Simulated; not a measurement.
# EuZn: the cost of one run

Computed with an electronic-structure code (DFT PBE, with the methods named in each step, unless a step's input says otherwise).

## Step 1: The starting structure

Symmetry: Pm-3m, No. 221, cubic system. Conventional cell: a = 3.808 Å, b = 3.808 Å, c = 3.808 Å, α = 90.00°, β = 90.00°, γ = 90.00°. Eu (site symmetry m-3m) has 8 Zn at 3.30 Å in its first shell of neighbours. Zn (site symmetry m-3m) is surrounded by 8 Eu at 3.30 Å.

Coordinates:

```cif
data_structure
_symmetry_space_group_name_H-M 'P 1'
_symmetry_Int_Tables_number 1
_cell_length_a 3.8080
_cell_length_b 3.8080
_cell_length_c 3.8080
_cell_angle_alpha 90.000
_cell_angle_beta 90.000
_cell_angle_gamma 90.000
_cell_volume 55.22
loop_
_atom_site_label
_atom_site_type_symbol
_atom_site_fract_x
_atom_site_fract_y
_atom_site_fract_z
_atom_site_occupancy
Eu1 Eu 0.00000 0.00000 0.00000 1
Zn1 Zn 0.50000 0.50000 0.50000 1
```

Atoms are numbered in the order of the input: Eu1, Zn2.

## Step 2: Spiral at q = 0, LAPW

input.yaml reads:

```yaml
crystal:
  lattice:
    - [3.808, 0.0, 0.0]
    - [0.0, 3.808, 0.0]
    - [0.0, 0.0, 3.808]
  atoms:
    - { symbol: Eu, position: [0.0, 0.0, 0.0], spin: 6.8, spin_axis: [1.0, 0.0, 0.0] }
    - { symbol: Zn, position: [0.5, 0.5, 0.5] }
magnetization:
  noncollinear: true
  spin_spiral: { q: [0.0, 0.0, 0.0] }
kpoints:
  mp_grid: { grid: [10, 10, 10] }
scf:
  occupations: { method: fermi_dirac, width: 0.08 }
hamiltonian:
  xc: pbe
  pseudopotentials: { kind: all_electron, lapw: { basis_error: 0.001 } }
output:
  eigenvalues: false
```

The run is started by

```sh
> dft run input.yaml --threads 2 --pin off --max-ram 5120MiB --backend cpu --events-out ev --progress --plain --runs-dir out
```

**Question.** How long does this run take on 2 threads of AMD EPYC 9R45 (Zen 5), shared host, and how much memory does it need?

About 64 s, with a peak of 0.85 GiB.
